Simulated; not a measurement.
Debugging vertical spin-state energies of CH2FNSi, SMILES F[SiH]1C=N1 (unnamed code through its Python package).

Script `spin_ch2fnsi.py`:
```python
# -*- coding: utf-8 -*-
"""Vertical spin-state energies of CH2FNSi."""

import dft as az

GEOMETRY = """
F     1.88520   -0.40310   -0.61030
Si    0.28510    0.02560   -0.68350
C    -0.49000    0.45050    0.81650
N    -0.41430   -0.79930    0.73140
H    -0.42930   -0.51910   -1.88050
H    -0.79460    1.18140    1.58030
"""


def main():
    molecule = az.Crystal.molecule()
    for line in GEOMETRY.strip().splitlines():
        symbol, *xyz = line.split()
        molecule = molecule.atom(symbol, [float(v) for v in xyz])

    model = molecule.calculation().functional("cam_b3lyp")
    found = {}
    for unpaired in [0, 2]:
        summary = model.spin("collinear", total=unpaired).run().report
        s = unpaired / 2
        found[unpaired] = summary["free_energy_ev"]
        print(f"2S+1 = {unpaired + 1}: E = {found[unpaired]:.5f} eV, <S^2> = {abs(summary['mean_field']['state']['spin_squared']):.3f} (pure state {s * (s + 1):.2f})")
    lowest = min(found, key=found.get)
    for unpaired, e in found.items():
        print(f"multiplicity {unpaired + 1}: {23.060548 * (e - found[lowest]):.1f} kcal/mol above the lowest")


if __name__ == "__main__":
    main()
```

```console
$ python spin_ch2fnsi.py
Traceback (most recent call last):
  File "spin_ch2fnsi.py", line 35, in <module>
    main()
    ~~~~^^
  File "spin_ch2fnsi.py", line 25, in main
    summary = model.spin("collinear", total=unpaired).run().report
              ~~~~~~~~~~~~~~~~~~~~~~~~~~~~~~~~~~~~~~~~~~~^^
  ...
dft.RefusalError: crystal.periodic: [false, false, false] — plane waves serve no molecule in free space; run it in a periodic box (the manual's SCF settings, § Molecules in a box). Leave crystal.periodic out and type crystal.lattice, kpoints, scf.occupations.method, an open shell's moments and, for an ion, output.charged_corrections. Or set basis.gaussian
$ echo $?
1
```
(Library frames cut from the traceback.)

Find the fault and give the corrected script.

The fault: no basis is stated. Mended:

```diff
--- before
+++ after
@@ -21,3 +21,5 @@
 
-    model = molecule.calculation().functional("cam_b3lyp")
+    model = molecule.calculation()
+    model = model.basis(gaussian="aug-cc-pVDZ")
+    model = model.functional("cam_b3lyp")
     found = {}
```

With that change:

```console
$ python spin_ch2fnsi.py
2S+1 = 1: E = -13151.99633 eV, <S^2> = 0.000 (pure state 0.00)
2S+1 = 3: E = -13148.80907 eV, <S^2> = 2.013 (pure state 2.00)
multiplicity 1: 0.0 kcal/mol above the lowest
multiplicity 3: 73.5 kcal/mol above the lowest
```

Reading the output:
- Total energies depend on the basis set; only differences at equal settings carry meaning.
- The geometry is a force-field or estimated start, not a minimum of this method, and the basis set is short of its limit. All parts are taken at fixed geometry, without zero-point energy.
- Hardware and time: 26 s on 1 thread of Arm Neoverse V2, with other jobs on the host, peak memory 0.53 GiB.
